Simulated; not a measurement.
# CdIrS3: what a guessed cell relaxes into

The task: take a trial cell of CdIrS3 to zero force and stress.

Method: DFT PBE, scalar-relativistic, plane waves, PAW.

## (1) The structure to begin with

The structure is trigonal, space group R-3m (No. 166). The conventional cell has a = 6.514 Å, b = 6.514 Å, c = 19.282 Å, α = 90.00°, β = 90.00°, γ = 120.00°. Around Cd (site symmetry -3m) lie 6 S at 3.72 Å. Ir (site symmetry -3m) is surrounded by 6 S at 3.26 Å. S (site symmetry 2/m) has 4 S at 3.26 Å and 2 Ir at 3.26 Å and 2 Cd at 3.72 Å in its first shell of neighbours.

Coordinates:

```
CELL_PARAMETERS angstrom
3.25710 1.88049 6.42739
-3.25710 1.88049 6.42739
0.00000 -3.76097 6.42739
ATOMIC_POSITIONS crystal
Cd 0.50000 0.50000 0.50000
Ir 0.00000 0.00000 0.00000
S 0.50000 0.50000 0.00000
S 0.00000 0.50000 0.50000
S 0.50000 0.00000 0.50000
```

The cell is invented: random cell by space group and Wyckoff sites (R-3m, No. 166). Lengths come from tabulated atomic sizes and are only a guess.

## (2) The guess as it stands, on a coarse mesh

File input.yaml:

```yaml
crystal:
  lattice:
    - [3.25709925, 1.88048713, 6.42738814]
    - [-3.25709925, 1.88048713, 6.42738814]
    - [0.0, -3.76097425, 6.42738814]
  atoms:
    - { symbol: Cd, position: [0.5, 0.5, 0.5] }
    - { symbol: Ir, position: [0.0, 0.0, 0.0], spin: 1.0 }
    - { symbol: S, position: [0.5, 0.5, 0.0] }
    - { symbol: S, position: [0.0, 0.5, 0.5] }
    - { symbol: S, position: [0.5, 0.0, 0.5] }
basis:
  ecutwfc: 420
kpoints:
  mp_grid: { grid: [3, 3, 3] }
hamiltonian:
  xc: pbe
scf:
  occupations: { method: gaussian, width: 0.1 }
  lower_state_search: "off"
output:
  forces: true
  stress: true
  eigenvalues: true
  populations: true
magnetization:
  spin_polarized: true
```

Launch:

```bash
$ dft run input.yaml --threads 1 --pin off --max-ram 2560MiB --backend cpu --events-out ev --progress --plain --runs-dir out
```

The program printed, shortened:

```text
[...]
SCF converged after 25 iterations
Magnetization: 1.3623 μB (28.1812 up, 26.8188 down)
Absolute magnetization: 2.1940 μB (∫|ρ↑−ρ↓|, with the PAW one-centre terms)
Spin contamination: 0.3234 ħ² per cell (⟨S²⟩ above its minimum at these occupations)
Per-site moments (μB) at R_I (Å): [(-0.15900344242300965, 1.5359221008292097), (1.5107461306202172, 1.3435534398754623), (-0.024035869461408427, 1.3435534398754623), (-0.024035869461408718, 1.3435534398754623), (-0.02403586946140842, 1.3435534398754623)]
Free energy (F): -22885.533583 eV
[...]
E sigma→0 (E₀):  -22885.509786 eV
Entropy (-TS):   -0.047595 eV (-9.519 meV/atom)
Fermi energy:    0.856202 eV
[...]
--- Forces (eV/Å), atoms counted from 1 ---
  atom   1  Cd    -0.00000000     0.00000000    -0.00000000
  atom   2  Ir     0.00000000     0.00000000    -0.00000000
  atom   3  S     -0.00000000     0.00000000     0.00000000
  atom   4  S      0.00000000     0.00000000    -0.00000000
  atom   5  S      0.00000000     0.00000000     0.00000000
[...]
--- Stress (GPa, compression-positive) ---
      -10.228892       0.000000       0.000000
        0.000000     -10.228892       0.000000
       -0.000000       0.000000      -3.614539
  P = ⅓ Tr σ = -8.0241 GPa (-80.241 kbar)
--- Band table (eV; the first three rows and the last of 12) ---
[...]
--- Löwdin populations: 5 sites ---
  site symbol       q [e]    m [muB]
     0     Cd     19.3431    -0.2069
     1     Ir     16.6252     1.6494
     2      S      6.2932    -0.0249
     3      S      6.2932    -0.0249
     4      S      6.2932    -0.0249
  spilling = 0.002764 (of n_electrons = 55.000000)
```

Run time: 29 s. Hardware: 1 thread of Intel Xeon at 2.50GHz (Skylake/Cascade Lake), shared host; peak memory 0.55 GiB.

Per atom:

```tsv
atom	moment in the atom's sphere (μB)	Löwdin electrons
Cd1	-0.16	19.34
Ir2	1.51	16.63
S3	-0.02	6.29
S4	-0.02	6.29
S5	-0.02	6.29
```

The Löwdin counts miss 0.15 of the 55 electrons, which the atomic orbitals do not span, so they are no charges.

The probe gives pressure -8.0 GPa, largest force 0.00 eV/Å, gap on this mesh none (metal). A cheap, loose relaxation comes first.

## (3) A loose first relaxation

input.yaml: that of step 2 with these lines changed.

```diff
@@ -27 +27,6 @@
   spin_polarized: true
+relax:
+  adjacent_minimum: "off"
+  f_tol: 0.04
+  max_steps: 70
+  cell: { stress_tol: 0.4 }
```

Launch:

```bash
$ dft run input.yaml --threads 1 --pin off --max-ram 2560MiB --backend cpu --events-out ev --progress --plain --runs-dir out
```

The program printed:

```text
Warning: RAYON_NUM_THREADS=1 ignored (pool sized by the plan → 1); use --threads N
Engine: dft, x86_64-unknown-linux-gnu
Pseudopotentials: kind: paw
Pseudopotential: Cd, paw, valence charge 20, recommended cutoff 420 eV (normal), Cd.paw
Pseudopotential: Ir, paw, valence charge 17, recommended cutoff 420 eV (normal), Ir.paw
Pseudopotential: S, paw, valence charge 6, recommended cutoff 420 eV (normal), S.paw
Functional definition: PBE
  parameter kappa = 0.804
  parameter beta = 0.06672455060314922
  exchange = pbe_x(kappa = kappa, mu = beta*pi^2/3)
  correlation = pbe_c(beta = beta)
Crystal: 5 atoms, lattice volume = 236.204 Å³
Basis set: ecut = 420 eV, 4611 PW (Γ), exchange–correlation on 100×100×100 points (8 copies of the dense FFT grid, shifted against one another)
Bands: 34, of which v1, the nominal top of the filled ones, is band 28 counted from 1 (27 counted from 0)
Symmetry: 12 space group operations
Space group: R-3m (ITA 166), of the structure as read, at distance tolerance 6.2e-5 Å
Magnetic group: BNS 166.97 (UNI 1327), of the structure as read, at distance tolerance 6.2e-5 Å
k-points: 6 of 27
Non-local potential: Cd, projectors of the file, l = 0: 3, l = 1: 2, l = 2: 2, l = 3: 1
Non-local potential: Ir, projectors of the file, l = 0: 3, l = 1: 2, l = 2: 2, l = 3: 1
Non-local potential: S, projectors of the file, l = 0: 2, l = 1: 2, l = 2: 2
PAW form: soft (Blöchl's): semilocal exchange-correlation on the pseudo side does not see the compensation charge
PAW one-centre angular grid: Cd, 590 points (default); XC on 64 Gauss nodes
PAW one-centre angular grid: Ir, 590 points (default); XC on 64 Gauss nodes
PAW one-centre angular grid: S, 110 points (default); XC on 64 Gauss nodes
Starting moments: Σ|m| = 1 μB on 1 of 5 sites
Initial wavefunctions: pseudopotential atomic-orbital guess
Functional: x = pbe(κ = 0.804, μ = 0.2195149727645171), c = pbe(β = 0.06672455060314922)
SCF iter   1: F=—  HF=-22887.392817 eV  |F-HF|=—  |Δ(HF+E_count)|=         —  Δρ=5.23e-2 (↑2.31e-2 ↓5.23e-2)  dr2=3.38e1  dr2_m=1.08e0  M=3.151 μB ∫|m|=3.254 μB  β_m=1.00  ethr=3.10e-3  ⟨swp⟩=5.8  Hψ=1509  notcnv=0
preconditioner: auto → none  [metal: Δε(μ)=0.008 eV  Ē_g=6.792 eV  σ=0.100 eV  W_gap=0.04  n_scr=34 (ndim 8)  ℏωp=15.1 eV  f_vac=0.276  D(μ)=13.97/eV (n_scr^D=138)  sad-step TF]
SCF iter   2: F=—  HF=-22886.486069 eV  |F-HF|=—  |Δ(HF+E_count)|=   9.07e-1  Δρ=5.54e-2 (↑1.76e-2 ↓5.54e-2)  dr2=1.90e1  dr2_m=1.73e0  M=0.676 μB ∫|m|=1.075 μB  β_m=0.30  ethr=3.10e-3  ⟨swp⟩=3.0  Hψ=882  notcnv=0  defer=1
SCF iter   3: F=—  HF=-22885.534921 eV  |F-HF|=—  |Δ(HF+E_count)|=   9.51e-1  Δρ=7.13e-3 (↑7.01e-3 ↓7.13e-3)  dr2=6.02e-1  dr2_m=1.56e-2  M=1.981 μB ∫|m|=2.329 μB  β_m=0.30  ethr=3.10e-3  ⟨swp⟩=3.8  Hψ=827  notcnv=0  defer=6
SCF iter   4: F=—  HF=-22885.492535 eV  |F-HF|=—  |Δ(HF+E_count)|=   4.24e-2  Δρ=8.47e-3 (↑6.61e-3 ↓8.47e-3)  dr2=1.74e-1  dr2_m=6.80e-2  M=1.617 μB ∫|m|=2.161 μB  β_m=0.30  ethr=1.09e-3  ⟨swp⟩=2.2  Hψ=526  notcnv=0  defer=2
SCF iter   5: F=—  HF=-22885.501215 eV  |F-HF|=—  |Δ(HF+E_count)|=   8.68e-3  Δρ=7.52e-3 (↑3.96e-3 ↓7.52e-3)  dr2=1.30e-1  dr2_m=6.03e-2  M=1.489 μB ∫|m|=2.026 μB  β_m=0.30  ethr=3.17e-4  ⟨swp⟩=2.5  Hψ=648  notcnv=0  defer=1
SCF iter   6: F=—  HF=-22885.515573 eV  |F-HF|=—  |Δ(HF+E_count)|=   1.44e-2  Δρ=3.85e-3 (↑3.34e-3 ↓3.85e-3)  dr2=1.36e-1  dr2_m=1.48e-2  M=1.666 μB ∫|m|=2.231 μB  β_m=1.00  ethr=2.36e-4  ⟨swp⟩=1.0  Hψ=495  notcnv=0  defer=1
SCF iter   7: F=—  HF=-22885.527043 eV  |F-HF|=—  |Δ(HF+E_count)|=   1.15e-2  Δρ=2.67e-3 (↑1.54e-3 ↓2.67e-3)  dr2=6.71e-3  dr2_m=6.63e-3  M=1.498 μB ∫|m|=2.140 μB  β_m=0.30  ethr=2.36e-4  ⟨swp⟩=1.0  Hψ=413  notcnv=0  defer=1
SCF iter   8: F=—  HF=-22885.529907 eV  |F-HF|=—  |Δ(HF+E_count)|=   2.86e-3  Δρ=1.21e-3 (↑1.15e-3 ↓1.21e-3)  dr2=4.81e-3  dr2_m=2.22e-3  M=1.527 μB ∫|m|=2.152 μB  β_m=1.00  ethr=1.22e-5  ⟨swp⟩=2.0  Hψ=700  notcnv=0  defer=1
SCF iter   9: F=—  HF=-22885.532666 eV  |F-HF|=—  |Δ(HF+E_count)|=   2.76e-3  Δρ=1.08e-3 (↑7.16e-4 ↓1.08e-3)  dr2=3.09e-3  dr2_m=1.08e-3  M=1.428 μB ∫|m|=2.127 μB  β_m=0.30  ethr=8.74e-6  ⟨swp⟩=2.2  Hψ=679  notcnv=0  defer=1
SCF iter  10: F=—  HF=-22885.532774 eV  |F-HF|=—  |Δ(HF+E_count)|=   1.08e-4  Δρ=5.87e-4 (↑4.11e-4 ↓5.87e-4)  dr2=4.44e-4  dr2_m=3.78e-4  M=1.434 μB ∫|m|=2.139 μB  β_m=1.00  ethr=5.63e-6  ⟨swp⟩=1.0  Hψ=413  notcnv=0  defer=1
SCF iter  11: F=—  HF=-22885.533242 eV  |F-HF|=—  |Δ(HF+E_count)|=   4.68e-4  Δρ=2.65e-4 (↑2.04e-4 ↓2.65e-4)  dr2=2.23e-4  dr2_m=7.87e-5  M=1.401 μB ∫|m|=2.142 μB  β_m=0.30  ethr=8.07e-7  ⟨swp⟩=2.4  Hψ=694  notcnv=0  defer=1
SCF iter  12: F=—  HF=-22885.533361 eV  |F-HF|=—  |Δ(HF+E_count)|=   1.19e-4  Δρ=2.27e-4 (↑1.69e-4 ↓2.27e-4)  dr2=2.03e-4  dr2_m=5.45e-5  M=1.397 μB ∫|m|=2.144 μB  β_m=0.30  ethr=4.05e-7  ⟨swp⟩=1.0  Hψ=407  notcnv=0  defer=1
Mixer restart at iter 12: flushing history
spin-set hold released at iteration 12 (site moments contracting): the magnetisation degrees of freedom join the quasi-Newton model from the next iteration; the mixer history was flushed
SCF iter  13: F=—  HF=-22885.533638 eV  |F-HF|=—  |Δ(HF+E_count)|=   2.77e-4  Δρ=8.22e-4 (↑1.68e-4 ↓8.22e-4)  dr2=5.54e-3  dr2_m=2.91e-4  M=1.421 μB ∫|m|=2.175 μB  β_m=0.14  ethr=3.70e-7  ⟨swp⟩=2.0  Hψ=531  notcnv=0  defer=1  recentre
SCF iter  14: F=—  HF=-22885.533413 eV  |F-HF|=—  |Δ(HF+E_count)|=   2.25e-4  Δρ=2.49e-4 (↑1.60e-4 ↓2.49e-4)  dr2=4.38e-4  dr2_m=5.56e-5  M=1.394 μB ∫|m|=2.144 μB  β_m=0.03  ethr=3.70e-7  ⟨swp⟩=2.0  Hψ=536  notcnv=0  defer=1
SCF iter  15: F=—  HF=-22885.533432 eV  |F-HF|=—  |Δ(HF+E_count)|=   1.88e-5  Δρ=1.68e-4 (↑1.25e-4 ↓1.68e-4)  dr2=1.97e-5  dr2_m=3.42e-5  M=1.399 μB ∫|m|=2.152 μB  β_m=0.03  ethr=3.70e-7  ⟨swp⟩=1.0  Hψ=407  notcnv=0  defer=1
SCF iter  16: F=—  HF=-22885.533403 eV  |F-HF|=—  |Δ(HF+E_count)|=   2.88e-5  Δρ=1.45e-4 (↑1.07e-4 ↓1.45e-4)  dr2=1.12e-5  dr2_m=2.75e-5  M=1.396 μB ∫|m|=2.155 μB  β_m=0.07  ethr=3.59e-8  ⟨swp⟩=2.3  Hψ=644  notcnv=0  defer=1
SCF iter  17: F=—  HF=-22885.533477 eV  |F-HF|=—  |Δ(HF+E_count)|=   7.38e-5  Δρ=1.10e-4 (↑8.56e-5 ↓1.10e-4)  dr2=9.50e-6  dr2_m=1.82e-5  M=1.391 μB ∫|m|=2.161 μB  β_m=0.21  ethr=2.03e-8  ⟨swp⟩=2.0  Hψ=693  notcnv=0  defer=1
SCF iter  18: F=—  HF=-22885.533506 eV  |F-HF|=—  |Δ(HF+E_count)|=   2.97e-5  Δρ=9.87e-5 (↑7.50e-5 ↓9.87e-5)  dr2=1.06e-5  dr2_m=1.47e-5  M=1.388 μB ∫|m|=2.166 μB  β_m=0.42  ethr=1.73e-8  ⟨swp⟩=2.0  Hψ=630  notcnv=0  defer=1
SCF iter  19: F=—  HF=-22885.533553 eV  |F-HF|=—  |Δ(HF+E_count)|=   4.69e-5  Δρ=4.89e-5 (↑4.89e-5 ↓4.59e-5)  dr2=1.13e-6  dr2_m=4.61e-6  M=1.376 μB ∫|m|=2.174 μB  β_m=0.71  ethr=1.73e-8  ⟨swp⟩=2.1  Hψ=678  notcnv=0  defer=1
SCF iter  20: F=—  HF=-22885.533580 eV  |F-HF|=—  |Δ(HF+E_count)|=   2.65e-5  Δρ=2.72e-5 (↑2.72e-5 ↓2.70e-5)  dr2=6.60e-6  dr2_m=1.02e-6  M=1.366 μB ∫|m|=2.185 μB  β_m=0.71  ethr=2.06e-9  ⟨swp⟩=3.0  Hψ=982  notcnv=0  defer=1
SCF iter  21: F=—  HF=-22885.533582 eV  |F-HF|=—  |Δ(HF+E_count)|=   2.70e-6  Δρ=1.52e-5 (↑1.07e-5 ↓1.52e-5)  dr2=2.84e-7  dr2_m=2.97e-7  M=1.363 μB ∫|m|=2.190 μB  β_m=0.75  ethr=2.06e-9  ⟨swp⟩=2.2  Hψ=754  notcnv=0  defer=1
SCF iter  22: F=—  HF=-22885.533583 eV  |F-HF|=—  |Δ(HF+E_count)|=   4.71e-7  Δρ=9.33e-6 (↑7.09e-6 ↓9.33e-6)  dr2=2.26e-7  dr2_m=1.11e-7  M=1.362 μB ∫|m|=2.192 μB  β_m=0.84  ethr=5.16e-10  ⟨swp⟩=2.1  Hψ=754  notcnv=0  defer=1
SCF iter  23: F=—  HF=-22885.533583 eV  |F-HF|=—  |Δ(HF+E_count)|=   4.86e-7  Δρ=2.79e-5 (↑7.71e-6 ↓2.79e-5)  dr2=7.48e-6  dr2_m=3.36e-7  M=1.361 μB ∫|m|=2.191 μB  β_m=0.58  ethr=4.11e-10  ⟨swp⟩=2.0  Hψ=684  notcnv=0  defer=1  recentre
iter 24 did not close the SCF: its close was put off for a magnetic moment that had not settled (scf_convergence_deferred on its scf_iter line)
SCF iter  24: F=-22885.533583 eV  HF=-22885.533583 eV  |F-HF|=3.52e-8  |Δ(HF+E_count)|=   2.06e-7  Δρ=2.99e-6 (↑1.56e-6 ↓2.99e-6)  dr2=4.89e-8  dr2_m=7.50e-9  M=1.362 μB ∫|m|=2.192 μB  β_m=0.70  ethr=1.82e-10  ⟨swp⟩=2.4  Hψ=1475  notcnv=0
SCF iter  25: F=-22885.533583 eV  HF=-22885.533583 eV  |F-HF|=5.72e-9  |Δ(HF+E_count)|=   1.34e-8  Δρ=1.24e-6 (↑5.25e-7 ↓1.24e-6)  dr2=7.69e-9  dr2_m=1.15e-9  M=1.362 μB ∫|m|=2.192 μB  ethr=8.89e-11  ⟨swp⟩=2.0  Hψ=1283  notcnv=0
SCF 1 converged in 25 iterations: F = -22885.533583 eV  dr2 = 7.69e-9
relax step   1: F+E_penalty+E_count = -22885.53358303 eV  Δ(F+E_penalty+E_count) = +0.000e0 eV  max|allowed force component| = 2.998e-30 eV/Å  Δτ_max = 0.0000 Å  P = -8.024 GPa  Ω = 236.204 Å³  (25 SCF iters, dr2 threshold 1.00e-7 eV, accepted)
[... from here on, the SCF cycles and remarks between the steps are left out ...]
relax step   2: F+E_penalty+E_count = -22887.15485530 eV  Δ(F+E_penalty+E_count) = -1.621e0 eV  max|allowed force component| = 1.430e-29 eV/Å  Δτ_max = 0.0000 Å  P = -9.102 GPa  Ω = 210.416 Å³  energy of the carried Pulay correction = +1.919e-3 eV  (13 SCF iters, dr2 threshold 5.00e-7 eV, accepted)
relax step   3: F+E_penalty+E_count = -22888.78199562 eV  Δ(F+E_penalty+E_count) = -1.627e0 eV  max|allowed force component| = 1.647e-28 eV/Å  Δτ_max = 0.0000 Å  P = -9.350 GPa  Ω = 186.261 Å³  energy of the carried Pulay correction = +3.927e-3 eV  (12 SCF iters, dr2 threshold 5.00e-7 eV, accepted)
relax step   4: F+E_penalty+E_count = -22890.22366667 eV  Δ(F+E_penalty+E_count) = -1.442e0 eV  max|allowed force component| = 6.395e-28 eV/Å  Δτ_max = 0.0000 Å  P = -8.196 GPa  Ω = 163.598 Å³  energy of the carried Pulay correction = +6.029e-3 eV  (11 SCF iters, dr2 threshold 5.00e-7 eV, accepted)
relax step   5: F+E_penalty+E_count = -22891.19077485 eV  Δ(F+E_penalty+E_count) = -9.671e-1 eV  max|allowed force component| = 8.036e-29 eV/Å  Δτ_max = 0.0000 Å  P = -4.392 GPa  Ω = 141.621 Å³  energy of the carried Pulay correction = +8.299e-3 eV  (14 SCF iters, dr2 threshold 5.00e-7 eV, accepted)
relax step   6: F+E_penalty+E_count = -22891.50319048 eV  Δ(F+E_penalty+E_count) = -3.124e-1 eV  max|allowed force component| = 2.483e-28 eV/Å  Δτ_max = 0.0000 Å  P = -1.072 GPa  Ω = 127.015 Å³  energy of the carried Pulay correction = +9.932e-3 eV  (13 SCF iters, dr2 threshold 5.00e-7 eV, accepted)
relax step   7: F+E_penalty+E_count = -22891.79109743 eV  Δ(F+E_penalty+E_count) = -2.879e-1 eV  max|allowed force component| = 1.060e-28 eV/Å  Δτ_max = 0.0000 Å  P = -1.300 GPa  Ω = 120.941 Å³  energy of the carried Pulay correction = +1.063e-2 eV  (11 SCF iters, dr2 threshold 5.00e-7 eV, accepted)
relax step   8: F+E_penalty+E_count = -22892.08839067 eV  Δ(F+E_penalty+E_count) = -2.973e-1 eV  max|allowed force component| = 2.651e-29 eV/Å  Δτ_max = 0.0000 Å  P = -0.880 GPa  Ω = 114.982 Å³  energy of the carried Pulay correction = +1.133e-2 eV  (11 SCF iters, dr2 threshold 5.00e-7 eV, accepted)
relax step   9: F+E_penalty+E_count = -22892.30117038 eV  Δ(F+E_penalty+E_count) = -2.128e-1 eV  max|allowed force component| = 1.136e-29 eV/Å  Δτ_max = 0.0000 Å  P = -0.205 GPa  Ω = 109.826 Å³  energy of the carried Pulay correction = +1.195e-2 eV  (8 SCF iters, dr2 threshold 5.00e-7 eV, accepted)
relax step  10: F+E_penalty+E_count = -22892.33496234 eV  Δ(F+E_penalty+E_count) = -3.379e-2 eV  max|allowed force component| = 5.364e-29 eV/Å  Δτ_max = 0.0000 Å  P = +0.109 GPa  Ω = 107.666 Å³  energy of the carried Pulay correction = +1.222e-2 eV  (9 SCF iters, dr2 threshold 5.00e-7 eV, accepted)
relax step  11: F+E_penalty+E_count = -22892.32874719 eV  Δ(F+E_penalty+E_count) = +6.215e-3 eV  max|allowed force component| = 5.185e-29 eV/Å  Δτ_max = 0.0000 Å  P = +0.094 GPa  Ω = 107.666 Å³  stress off target by 1.54e-1 GPa  SCF on the basis re-selected at this cell (its energy is not comparable with the rows above)  (6 SCF iters)
basis re-selected at this cell: Δ(F+E_penalty+E_count) = +6.215e-3 eV, ΔP = -0.015 GPa vs the last step (what re-selecting the basis moved, of the pressure what is left beyond the Pulay correction that the steps carried, after the strain that the cell walked since its last selection, with what the two solves' SCF thresholds leave and, on support functions, any second-order correction that the steps lacked; it is no measure of the basis error at this ecutwfc). The dense FFT grid was sized anew with the basis: this SCF ran on 40×40×40 points, the steps before it on 50×50×50, so part of this shift can come from that change (see relax.cell in the input reference). This SCF's stress stands 1.54e-1 GPa from its target on what of the cell is left free (relax.cell.stress_tol is 4.00e-1 GPa) and its largest allowed force component is 5.19e-29 eV/Å (relax.f_tol is 4.00e-2 eV/Å): within both
SCF converged after 6 iterations
Magnetization: 0.5085 μB (27.7543 up, 27.2457 down)
Absolute magnetization: 0.5441 μB (∫|ρ↑−ρ↓|, with the PAW one-centre terms)
Spin contamination: 0.0019 ħ² per cell (⟨S²⟩ above its minimum at these occupations)
Per-site moments (μB) at R_I (Å): [(-0.0016226671235387384, 1.1236982841405112), (0.3114718540939068, 1.0802449647313404), (0.03283127057856269, 1.0802449647313404), (0.0328312705785629, 1.0802449647313404), (0.032831270578562576, 1.0802449647313404)]
Free energy (F): -22892.328747 eV
Harris-Foulkes:  -22892.328747 eV  (|F-HF|=4.33e-10)
Internal energy: -22892.300877 eV  (E = F + TS)
E sigma→0 (E₀):  -22892.314812 eV
Entropy (-TS):   -0.027871 eV (-5.574 meV/atom)
Fermi energy:    8.951939 eV
--- Per-component energies (eV) ---
  E_band       = -789.102697
  E_kinetic    = 1445.169415
  E_local      = -6440.492052  (includes V_loc(G=0)·N_el)
  E_nonlocal   = 197.637407
  E_hartree    = 2788.451959
  E_xc         = -731.993894
  E_vxc        = -778.601675  (∫ρ·V_xc dr)
  E_paw        = -15109.053075  (= ΣΔE_a)
  E_vpaw       = -789.721464  (= ΣTr[D̂ρ^β])
  E_aug_tail   = 0.000085  (compensation charges beyond the density's cutoff)
  E_ewald      = -5042.020720
  E_smearing   = -0.027871  (= −TS)
  E_closure    = -0.000000  (closes the sum)
  Σ components = -22892.328747   (vs F -22892.328747, Δ=0.00e0)
--- Forces (eV/Å), atoms counted from 1 ---
  atom   1  Cd    -0.00000000     0.00000000     0.00000000
  atom   2  Ir     0.00000000     0.00000000    -0.00000000
  atom   3  S     -0.00000000     0.00000000     0.00000000
  atom   4  S      0.00000000     0.00000000     0.00000000
  atom   5  S      0.00000000     0.00000000     0.00000000
  max |Σ_I F_I| component: 7.73e-29 eV/Å
--- Stress (GPa, compression-positive) ---
        0.064379       0.000000      -0.000000
        0.000000       0.064379       0.000000
        0.000000       0.000000       0.154319
  P = ⅓ Tr σ = 0.0944 GPa (0.944 kbar)
--- Band table (eV; the first three rows and the last of 12) ---
  k-point 0 ↑: bands = ["-93.4926", "-81.9454", "-54.5690", "-54.5690", "-54.5592", "-39.0917", "-39.0917", "-38.4958", "-6.7495", "-3.0118", "-3.0118", "0.5720", "0.6138", "0.6138", "0.8809", "0.8809", "1.3900", "3.5131", "3.5131", "4.3117", "6.8409", "6.8699", "6.8699", "7.6470", "7.6470", "7.9861", "7.9861", "8.7069", "9.3710", "10.0662", "11.8040", "11.8040", "14.2393", "15.4160"]
[... 3 lines left out ...]
--- Relaxed structure (10 steps of the walk, 10 accepted, 1 SCFs on fresh bases) ---
  F+E_penalty+E_count = -22892.32874719 eV   max|allowed force component| = 5.185e-29 eV/Å   (the final SCF, on the basis selected at the relaxed cell)
  cell:  # Å, volume = 107.6663 Å³
    - [2.618775672075977, 1.5119508403954949, 4.5320275261326515]
    - [-2.618775672075977, 1.5119508403954949, 4.5320275261326515]
    - [-1.4690393375036843e-33, -3.0239016772654304, 4.532027527308829]
  atoms:
    - { symbol: Cd, position: [0.5000000000000001, 0.5000000000000001, 0.5] }
    - { symbol: Ir, position: [-3.5303618962406154e-35, 4.0392433802669063e-35, 4.0923940820553494e-35] }
    - { symbol: S, position: [0.5, 0.5, -5.551115123125783e-17] }
    - { symbol: S, position: [0.0, 0.5, 0.5] }
    - { symbol: S, position: [0.5, 0.0, 0.5] }
--- Löwdin populations: 5 sites ---
  site symbol       q [e]    m [muB]
     0     Cd     18.7777    -0.0123
     1     Ir     16.9091     0.3941
     2      S      6.2654     0.0427
     3      S      6.2654     0.0427
     4      S      6.2654     0.0427
  spilling = 0.009401 (of n_electrons = 55.000000)
```

Run time: 3.3 min. Hardware: 1 thread of Intel Xeon at 2.50GHz (Skylake/Cascade Lake), shared host; peak memory 0.59 GiB.

Step by step:

| step | E - E(step 1) (eV/cell) | largest force component (eV/Å) | pressure (GPa) | volume (Å³) |
| --- | --- | --- | --- | --- |
| 1 | 0.0000 | 0.0000 | -8.02 | 236.20 |
| 2 | -1.6213 | 0.0000 | -9.10 | 210.42 |
| 3 | -3.2484 | 0.0000 | -9.35 | 186.26 |
| 4 | -4.6901 | 0.0000 | -8.20 | 163.60 |
| 5 | -5.6572 | 0.0000 | -4.39 | 141.62 |
| 6 | -5.9696 | 0.0000 | -1.07 | 127.01 |
| 7 | -6.2575 | 0.0000 | -1.30 | 120.94 |
| 8 | -6.5548 | 0.0000 | -0.88 | 114.98 |
| 9 | -6.7676 | 0.0000 | -0.20 | 109.83 |
| 10 | -6.8014 | 0.0000 | 0.11 | 107.67 |
| 11 | -6.7952 | 0.0000 | 0.09 | 107.67 |

Step 1 is the start. Step 11 repeats the geometry before it on a plane-wave basis chosen anew for that cell, so its energy need not be comparable with the rows above.

Lengths and angles in the start's conventional setting:

|  | before | after | change |
| --- | --- | --- | --- |
| a (Å) | 6.514 | 5.238 | -19.6 % |
| b (Å) | 6.514 | 5.238 | -19.6 % |
| c (Å) | 19.282 | 13.596 | -29.5 % |
| volume (Å³/atom) | 47.24 | 21.53 | -54.4 % |
| shortest distance (Å) | 3.257 | 2.619 | -19.6 % |
| space group (0.01 Å) | R-3m | R-3m | same |

Forces and stress were held to the start's 12 operations: a distortion of lower symmetry was not tested.

Site by site:

```tsv
atom	moment in the atom's sphere (μB)	Löwdin electrons
Cd1	0.00	18.78
Ir2	0.31	16.91
S3	0.03	6.27
S4	0.03	6.27
S5	0.03	6.27
```

The Löwdin counts miss 0.52 of the 55 electrons, which the atomic orbitals do not span, so they are no charges.

(Continued in part 2 of 2.)
